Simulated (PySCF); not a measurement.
# C3H3BF2Se: core binding energies at several levels of theory, part 3 of 4

PySCF 2.14.0. Atoms count from 0.

### Step 7. Core-electron binding energies: HF, X2C

The job: settings as JSON, then the geometry in Å.

```
{"job": {"kind": "xps", "xc": "HF"}, "charge": 0, "multiplicity": 1}
F      2.629710     0.267954    -1.561393
B      1.998118    -0.214717    -0.501897
C      0.498707     0.051390    -0.329186
C     -0.399446    -0.276218     0.622845
F     -0.219644    -0.970341     1.725323
C     -1.708760     0.296433     0.225278
Se    -0.810540     1.013542    -1.395348
H      2.636704    -0.852934     0.302433
H     -2.092507     1.087393     0.886285
H     -2.494672    -0.440054     0.001960
```

With the program's defaults for keys left out, this is: delta-SCF UKS HF, pcX-2 on the ionised atom, pcseg-1 elsewhere, spin-free X2C.

Standard output:

```text
ground state, core basis on atom 0 (F), 157 functions
  cycle   1  E = -2760.51488019  |g| = 7.83e-01
  cycle   2  E = -2760.62392475  |g| = 5.26e-01
  cycle   3  E = -2760.68076654  |g| = 7.14e-02
  cycle   4  E = -2760.68319282  |g| = 1.94e-02
  cycle   5  E = -2760.68337085  |g| = 7.26e-03
  cycle   6  E = -2760.68339864  |g| = 3.00e-03
  cycle   7  E = -2760.68340465  |g| = 8.63e-04
  cycle   8  E = -2760.68340522  |g| = 4.30e-04
  E(ground) = -2760.68340522 Eh
hole in F 1s of atom 0
  cycle   1  E = -2734.35553411  |g| = 2.56e+00
  cycle   2  E = -2735.03318034  |g| = 1.14e+00
  cycle   3  E = -2735.24175727  |g| = 7.96e-02
  cycle   4  E = -2735.24361295  |g| = 2.30e-02
  cycle   5  E = -2735.24390701  |g| = 1.14e-02
  cycle   6  E = -2735.24403334  |g| = 4.18e-03
  cycle   7  E = -2735.24405291  |g| = 1.27e-03
  cycle   8  E = -2735.24405565  |g| = 6.81e-04
  cycle   9  E = -2735.24405713  |g| = 4.43e-04
  E(ion) = -2735.24405713 Eh   <S^2> = 0.7605   hole on atom = 1.000   binding energy = 692.240 eV
ground state, core basis on atom 1 (B), 157 functions
  cycle   1  E = -2760.62596522  |g| = 5.78e-02
  cycle   2  E = -2760.62628328  |g| = 3.56e-02
  cycle   3  E = -2760.62646978  |g| = 2.26e-03
  cycle   4  E = -2760.62647129  |g| = 6.48e-04
  cycle   5  E = -2760.62647143  |g| = 3.04e-04
  E(ground) = -2760.62647143 Eh
hole in B 1s of atom 1
  cycle   1  E = -2752.95213528  |g| = 1.15e+00
  cycle   2  E = -2753.03204174  |g| = 7.88e-01
  cycle   3  E = -2753.31649736  |g| = 2.30e-01
  cycle   4  E = -2753.34633253  |g| = 4.57e-02
  cycle   5  E = -2753.34927500  |g| = 2.63e-02
  cycle   6  E = -2753.35121990  |g| = 2.08e-02
  cycle   7  E = -2753.35290820  |g| = 1.96e-02
  cycle   8  E = -2753.35441300  |g| = 2.03e-02
  cycle   9  E = -2753.35287697  |g| = 1.94e-02
  cycle  10  E = -2753.34602209  |g| = 2.82e-02
  cycle  11  E = -2753.34532122  |g| = 2.59e-02
  cycle  12  E = -2753.34534448  |g| = 1.44e-02
  cycle  13  E = -2753.34547460  |g| = 1.33e-02
  cycle  14  E = -2753.34567918  |g| = 5.10e-03
  cycle  15  E = -2753.34564479  |g| = 4.57e-03
  cycle  16  E = -2753.34560246  |g| = 3.58e-03
  cycle  17  E = -2753.34560493  |g| = 9.49e-04
  cycle  18  E = -2753.34560888  |g| = 6.74e-04
  cycle  19  E = -2753.34561321  |g| = 6.69e-04
  cycle  20  E = -2753.34561203  |g| = 6.45e-04
  cycle  21  E = -2753.34560612  |g| = 4.65e-04
  E(ion) = -2753.34560612 Eh   <S^2> = 0.9130   hole on atom = 1.000   binding energy = 198.122 eV
ground state, core basis on atom 2 (C), 157 functions
  cycle   1  E = -2760.63633060  |g| = 3.53e-02
  cycle   2  E = -2760.63654612  |g| = 9.69e-03
  cycle   3  E = -2760.63656668  |g| = 5.27e-03
  cycle   4  E = -2760.63657325  |g| = 7.63e-04
  cycle   5  E = -2760.63657356  |g| = 2.83e-04
  E(ground) = -2760.63657356 Eh
hole in C 1s of atom 2
  cycle   1  E = -2749.37074739  |g| = 1.51e+00
  cycle   2  E = -2749.59595546  |g| = 1.01e+00
  cycle   3  E = -2749.94834163  |g| = 1.54e-01
  cycle   4  E = -2749.95958128  |g| = 4.27e-02
  cycle   5  E = -2749.96094191  |g| = 2.23e-02
  cycle   6  E = -2749.96203753  |g| = 1.53e-02
  cycle   7  E = -2749.96300458  |g| = 1.05e-02
  cycle   8  E = -2749.96364088  |g| = 7.64e-03
  cycle   9  E = -2749.96396970  |g| = 4.14e-03
  cycle  10  E = -2749.96410280  |g| = 2.13e-03
  cycle  11  E = -2749.96412758  |g| = 1.22e-03
  cycle  12  E = -2749.96413436  |g| = 7.09e-04
  cycle  13  E = -2749.96413642  |g| = 3.51e-04
  E(ion) = -2749.96413642 Eh   <S^2> = 0.9136   hole on atom = 1.000   binding energy = 290.412 eV
ground state, core basis on atom 3 (C), 157 functions
  cycle   1  E = -2760.63949191  |g| = 3.80e-02
  cycle   2  E = -2760.63970683  |g| = 1.36e-02
  cycle   3  E = -2760.63974364  |g| = 6.03e-03
  cycle   4  E = -2760.63975287  |g| = 6.82e-04
  cycle   5  E = -2760.63975311  |g| = 2.99e-04
  E(ground) = -2760.63975311 Eh
hole in C 1s of atom 3
  cycle   1  E = -2749.26044671  |g| = 1.50e+00
  cycle   2  E = -2749.43186349  |g| = 1.10e+00
  cycle   3  E = -2749.83689809  |g| = 1.65e-01
  cycle   4  E = -2749.85272444  |g| = 5.03e-02
  cycle   5  E = -2749.85543032  |g| = 3.00e-02
  cycle   6  E = -2749.85745775  |g| = 2.07e-02
  cycle   7  E = -2749.85909671  |g| = 1.64e-02
  cycle   8  E = -2749.86040863  |g| = 1.40e-02
  cycle   9  E = -2749.86207496  |g| = 9.12e-03
  cycle  10  E = -2749.86291108  |g| = 4.93e-03
  cycle  11  E = -2749.86302670  |g| = 2.56e-03
  cycle  12  E = -2749.86305766  |g| = 1.41e-03
  cycle  13  E = -2749.86306555  |g| = 8.65e-04
  cycle  14  E = -2749.86306936  |g| = 4.74e-04
  E(ion) = -2749.86306936 Eh   <S^2> = 1.1134   hole on atom = 1.000   binding energy = 293.249 eV
ground state, core basis on atom 4 (F), 157 functions
  cycle   1  E = -2760.68441102  |g| = 4.15e-02
  cycle   2  E = -2760.68454791  |g| = 1.12e-02
  cycle   3  E = -2760.68456722  |g| = 6.05e-03
  cycle   4  E = -2760.68457353  |g| = 8.29e-04
  cycle   5  E = -2760.68457398  |g| = 2.27e-04
  E(ground) = -2760.68457398 Eh
hole in F 1s of atom 4
  cycle   1  E = -2734.31120870  |g| = 2.56e+00
  cycle   2  E = -2734.95591377  |g| = 1.21e+00
  cycle   3  E = -2735.21521400  |g| = 1.15e-01
  cycle   4  E = -2735.21982314  |g| = 5.45e-02
  cycle   5  E = -2735.22121990  |g| = 1.44e-02
  cycle   6  E = -2735.22153352  |g| = 6.96e-03
  cycle   7  E = -2735.22160067  |g| = 2.95e-03
  cycle   8  E = -2735.22161997  |g| = 1.82e-03
  cycle   9  E = -2735.22163196  |g| = 1.71e-03
  cycle  10  E = -2735.22163992  |g| = 1.71e-03
  cycle  11  E = -2735.22163169  |g| = 1.68e-03
  cycle  12  E = -2735.22156992  |g| = 1.39e-03
  cycle  13  E = -2735.22146729  |g| = 8.18e-04
  cycle  14  E = -2735.22145755  |g| = 4.95e-04
  E(ion) = -2735.22145755 Eh   <S^2> = 0.7740   hole on atom = 1.000   binding energy = 692.887 eV
ground state, core basis on atom 5 (C), 157 functions
  cycle   1  E = -2760.63391055  |g| = 6.34e-02
  cycle   2  E = -2760.63435401  |g| = 3.79e-02
  cycle   3  E = -2760.63457756  |g| = 3.85e-03
  cycle   4  E = -2760.63458246  |g| = 9.41e-04
  cycle   5  E = -2760.63458289  |g| = 4.05e-04
  E(ground) = -2760.63458289 Eh
hole in C 1s of atom 5
  cycle   1  E = -2749.33282297  |g| = 1.50e+00
  cycle   2  E = -2749.61119931  |g| = 9.14e-01
  cycle   3  E = -2749.90012429  |g| = 1.40e-01
  cycle   4  E = -2749.90942984  |g| = 4.24e-02
  cycle   5  E = -2749.91059479  |g| = 2.00e-02
  cycle   6  E = -2749.91131578  |g| = 1.24e-02
  cycle   7  E = -2749.91183402  |g| = 6.49e-03
  cycle   8  E = -2749.91199136  |g| = 4.18e-03
  cycle   9  E = -2749.91205994  |g| = 3.21e-03
  cycle  10  E = -2749.91211273  |g| = 2.99e-03
  cycle  11  E = -2749.91214508  |g| = 3.03e-03
  cycle  12  E = -2749.91210623  |g| = 2.94e-03
  cycle  13  E = -2749.91197525  |g| = 2.57e-03
  cycle  14  E = -2749.91176067  |g| = 1.61e-03
  cycle  15  E = -2749.91169501  |g| = 1.02e-03
  cycle  16  E = -2749.91167208  |g| = 5.94e-04
  cycle  17  E = -2749.91166095  |g| = 5.54e-04
  cycle  18  E = -2749.91165222  |g| = 4.22e-04
  E(ion) = -2749.91165222 Eh   <S^2> = 0.8688   hole on atom = 1.000   binding energy = 291.786 eV
```

Run time: 64 s. Hardware: 1 thread of Arm Neoverse V1, shared host; peak memory 0.61 GiB.

The holes in one table. −ε is the ground-state orbital energy:

```csv
hole,stands for,environment,ΔSCF (eV),−ε (eV),⟨S²⟩
F1s on F0,F0,fluorine bonded to B,692.24,716.4,0.760
B1s on B1,B1,"boron bonded to C, F, H",198.12 (doubtful),208.8,0.913
C1s on C2,C2,fully substituted alkene carbon,290.41 (doubtful),306.6,0.914
C1s on C3,C3,fully substituted alkene carbon bonded to F,293.25 (doubtful),309.6,1.113
F1s on F4,F4,vinylic fluorine,692.89,717.7,0.774
C1s on C5,C5,allylic sp3 CH2 bonded to Se,291.79 (doubtful),307.5,0.869
```

Doubtful: the ion did not converge, its hole moved, or its ⟨S²⟩ is well above 0.75.

### Step 8. Core-electron binding energies: SCAN, X2C

The job, as its differences from that of step 7:

```diff
@@ -1,2 +1,2 @@
-{"job": {"kind": "xps", "xc": "HF"}, "charge": 0, "multiplicity": 1}
+{"job": {"kind": "xps", "basis": "pcX-1"}, "charge": 0, "multiplicity": 1}
 F      2.629710     0.267954    -1.561393
```

With the program's defaults for keys left out, this is: delta-SCF UKS SCAN, pcX-1 on the ionised atom, pcseg-1 elsewhere, spin-free X2C.

Standard output:

```text
ground state, core basis on atom 0 (F), 136 functions
  cycle   1  E = -2764.05983742  |g| = 6.73e-01
  cycle   2  E = -2763.82815191  |g| = 1.29e+00
  cycle   3  E = -2764.12485326  |g| = 2.26e-01
  cycle   4  E = -2764.13612010  |g| = 1.00e-01
  cycle   5  E = -2764.13860593  |g| = 3.76e-02
  cycle   6  E = -2764.13888809  |g| = 1.19e-02
  cycle   7  E = -2764.13891869  |g| = 5.32e-03
  cycle   8  E = -2764.13892557  |g| = 1.49e-03
  cycle   9  E = -2764.13892853  |g| = 5.45e-04
  cycle  10  E = -2764.13892897  |g| = 1.25e-04
  E(ground) = -2764.14863551 Eh
hole in F 1s of atom 0
  cycle   1  E = -2737.77893809  |g| = 2.57e+00
  cycle   2  E = -2737.14538039  |g| = 2.21e+00
  cycle   3  E = -2738.24918637  |g| = 7.58e-01
  cycle   4  E = -2738.35770905  |g| = 6.57e-01
  cycle   5  E = -2738.64546566  |g| = 1.33e-01
  cycle   6  E = -2738.65549573  |g| = 8.74e-02
  cycle   7  E = -2738.65935588  |g| = 2.67e-02
  cycle   8  E = -2738.65970335  |g| = 8.06e-03
  cycle   9  E = -2738.65972948  |g| = 4.55e-03
  cycle  10  E = -2738.65974307  |g| = 1.64e-03
  cycle  11  E = -2738.65974599  |g| = 9.12e-04
  cycle  12  E = -2738.65974970  |g| = 6.29e-04
  cycle  13  E = -2738.65975178  |g| = 6.05e-04
  cycle  14  E = -2738.65975544  |g| = 4.62e-04
  E(ion) = -2738.67667692 Eh   <S^2> = 0.7606   hole on atom = 1.000   binding energy = 693.127 eV
ground state, core basis on atom 1 (B), 136 functions
  cycle   1  E = -2764.14086537  |g| = 3.50e-02
  cycle   2  E = -2764.14059807  |g| = 5.05e-02
  cycle   3  E = -2764.14099726  |g| = 9.08e-03
  cycle   4  E = -2764.14100045  |g| = 6.18e-03
  cycle   5  E = -2764.14101053  |g| = 1.27e-03
  cycle   6  E = -2764.14101423  |g| = 4.45e-04
  E(ground) = -2764.14934056 Eh
hole in B 1s of atom 1
  cycle   1  E = -2756.47612649  |g| = 1.16e+00
  cycle   2  E = -2754.62894490  |g| = 1.97e+00
  cycle   3  E = -2756.63164631  |g| = 5.85e-01
  cycle   4  E = -2756.49717960  |g| = 6.80e-01
  cycle   5  E = -2756.85965205  |g| = 2.20e-01
  cycle   6  E = -2756.88516361  |g| = 1.58e-01
  cycle   7  E = -2756.89195378  |g| = 1.00e-01
  cycle   8  E = -2756.89732220  |g| = 5.73e-02
  cycle   9  E = -2756.89928033  |g| = 3.45e-02
  cycle  10  E = -2756.90032638  |g| = 1.44e-02
  cycle  11  E = -2756.90045354  |g| = 6.46e-03
  cycle  12  E = -2756.90047316  |g| = 3.44e-03
  cycle  13  E = -2756.90047523  |g| = 1.50e-03
  cycle  14  E = -2756.90047920  |g| = 7.18e-04
  cycle  15  E = -2756.90047859  |g| = 3.73e-04
  E(ion) = -2756.91056913 Eh   <S^2> = 1.2747   hole on atom = 1.000   binding energy = 196.977 eV
ground state, core basis on atom 2 (C), 136 functions
  cycle   1  E = -2764.14212352  |g| = 3.48e-02
  cycle   2  E = -2764.14150490  |g| = 5.84e-02
  cycle   3  E = -2764.14230225  |g| = 1.39e-02
  cycle   4  E = -2764.14234692  |g| = 7.51e-03
  cycle   5  E = -2764.14235897  |g| = 2.75e-03
  cycle   6  E = -2764.14236000  |g| = 5.39e-04
  cycle   7  E = -2764.14236089  |g| = 1.10e-04
  E(ground) = -2764.14981640 Eh
hole in C 1s of atom 2
  cycle   1  E = -2752.86843774  |g| = 1.52e+00
  cycle   2  E = -2751.52853419  |g| = 2.18e+00
  cycle   3  E = -2753.30067644  |g| = 6.01e-01
  cycle   4  E = -2753.40861597  |g| = 3.68e-01
  cycle   5  E = -2753.44834211  |g| = 1.40e-01
  cycle   6  E = -2753.45730319  |g| = 3.87e-02
  cycle   7  E = -2753.45812646  |g| = 1.64e-02
  cycle   8  E = -2753.45827744  |g| = 6.73e-03
  cycle   9  E = -2753.45832970  |g| = 4.16e-03
  cycle  10  E = -2753.45835415  |g| = 3.12e-03
  cycle  11  E = -2753.45836986  |g| = 1.53e-03
  cycle  12  E = -2753.45837203  |g| = 7.05e-04
  cycle  13  E = -2753.45837489  |g| = 2.66e-04
  E(ion) = -2753.46545161 Eh   <S^2> = 0.8057   hole on atom = 1.000   binding energy = 290.736 eV
ground state, core basis on atom 3 (C), 136 functions
  cycle   1  E = -2764.14229026  |g| = 4.69e-02
  cycle   2  E = -2764.14022760  |g| = 9.79e-02
  cycle   3  E = -2764.14265765  |g| = 1.87e-02
  cycle   4  E = -2764.14275244  |g| = 6.74e-03
  cycle   5  E = -2764.14276303  |g| = 2.04e-03
  cycle   6  E = -2764.14276467  |g| = 6.81e-04
  cycle   7  E = -2764.14276350  |g| = 1.62e-04
  E(ground) = -2764.14977809 Eh
hole in C 1s of atom 3
  cycle   1  E = -2752.77336075  |g| = 1.52e+00
  cycle   2  E = -2748.74890103  |g| = 3.08e+00
  cycle   3  E = -2752.74302070  |g| = 1.14e+00
  cycle   4  E = -2753.21850767  |g| = 5.94e-01
  cycle   5  E = -2753.35321828  |g| = 1.87e-01
  cycle   6  E = -2753.35950049  |g| = 1.39e-01
  cycle   7  E = -2753.36667955  |g| = 3.12e-02
  cycle   8  E = -2753.36709033  |g| = 1.91e-02
  cycle   9  E = -2753.36733634  |g| = 7.80e-03
  cycle  10  E = -2753.36742675  |g| = 4.65e-03
  cycle  11  E = -2753.36746455  |g| = 3.43e-03
  cycle  12  E = -2753.36747869  |g| = 1.52e-03
  cycle  13  E = -2753.36748013  |g| = 7.34e-04
  cycle  14  E = -2753.36748136  |g| = 3.52e-04
  E(ion) = -2753.37515908 Eh   <S^2> = 0.8325   hole on atom = 1.000   binding energy = 293.192 eV
ground state, core basis on atom 4 (F), 136 functions
  cycle   1  E = -2764.13941370  |g| = 4.28e-02
  cycle   2  E = -2764.13850474  |g| = 6.51e-02
  cycle   3  E = -2764.13951094  |g| = 2.23e-02
  cycle   4  E = -2764.13961408  |g| = 1.44e-02
  cycle   5  E = -2764.13966156  |g| = 1.49e-03
  cycle   6  E = -2764.13966354  |g| = 6.72e-04
  cycle   7  E = -2764.13966407  |g| = 1.07e-04
  E(ground) = -2764.14862848 Eh
hole in F 1s of atom 4
  cycle   1  E = -2737.74028948  |g| = 2.58e+00
  cycle   2  E = -2735.74191146  |g| = 2.69e+00
  cycle   3  E = -2737.39326107  |g| = 1.36e+00
  cycle   4  E = -2738.48119644  |g| = 5.41e-01
  cycle   5  E = -2738.61028271  |g| = 2.24e-01
  cycle   6  E = -2738.63601472  |g| = 8.27e-02
  cycle   7  E = -2738.63954020  |g| = 1.82e-02
  cycle   8  E = -2738.63968510  |g| = 9.45e-03
  cycle   9  E = -2738.63973125  |g| = 3.43e-03
  cycle  10  E = -2738.63973759  |g| = 1.83e-03
  cycle  11  E = -2738.63974089  |g| = 1.16e-03
  cycle  12  E = -2738.63974334  |g| = 9.27e-04
  cycle  13  E = -2738.63975073  |g| = 7.10e-04
  cycle  14  E = -2738.63975954  |g| = 3.23e-04
  E(ion) = -2738.65455776 Eh   <S^2> = 0.7605   hole on atom = 1.000   binding energy = 693.729 eV
ground state, core basis on atom 5 (C), 136 functions
  cycle   1  E = -2764.14168746  |g| = 3.84e-02
  cycle   2  E = -2764.14118724  |g| = 5.74e-02
  cycle   3  E = -2764.14187962  |g| = 1.52e-02
  cycle   4  E = -2764.14193811  |g| = 8.19e-03
  cycle   5  E = -2764.14195698  |g| = 1.65e-03
  cycle   6  E = -2764.14196012  |g| = 4.92e-04
  E(ground) = -2764.14870499 Eh
hole in C 1s of atom 5
  cycle   1  E = -2752.83432082  |g| = 1.51e+00
  cycle   2  E = -2751.69805936  |g| = 2.06e+00
  cycle   3  E = -2753.24421065  |g| = 5.71e-01
  cycle   4  E = -2753.29277406  |g| = 4.58e-01
  cycle   5  E = -2753.40335470  |g| = 1.50e-01
  cycle   6  E = -2753.41252528  |g| = 6.00e-02
  cycle   7  E = -2753.41370653  |g| = 1.33e-02
  cycle   8  E = -2753.41379654  |g| = 4.58e-03
  cycle   9  E = -2753.41381239  |g| = 2.94e-03
  cycle  10  E = -2753.41382003  |g| = 1.61e-03
  cycle  11  E = -2753.41382556  |g| = 8.59e-04
  cycle  12  E = -2753.41382510  |g| = 6.54e-04
  cycle  13  E = -2753.41382697  |g| = 4.43e-04
  E(ion) = -2753.42131950 Eh   <S^2> = 0.7744   hole on atom = 1.000   binding energy = 291.907 eV
```

Run time: 42 s. Hardware: 1 thread of Arm Neoverse V1, shared host; peak memory 0.52 GiB.

The holes in one table. −ε is the ground-state orbital energy:

```csv
hole,stands for,environment,ΔSCF (eV),−ε (eV),⟨S²⟩
F1s on F0,F0,fluorine bonded to B,693.13,666.8,0.761
B1s on B1,B1,"boron bonded to C, F, H",196.98 (doubtful),181.6,1.275
C1s on C2,C2,fully substituted alkene carbon,290.74,274.4,0.806
C1s on C3,C3,fully substituted alkene carbon bonded to F,293.19,277.0,0.833
F1s on F4,F4,vinylic fluorine,693.73,667.9,0.760
C1s on C5,C5,allylic sp3 CH2 bonded to Se,291.91,275.3,0.774
```

Doubtful: the ion did not converge, its hole moved, or its ⟨S²⟩ is well above 0.75. Rows just under that mark are hardly safer.

(Part 3 of 4 ends here.)
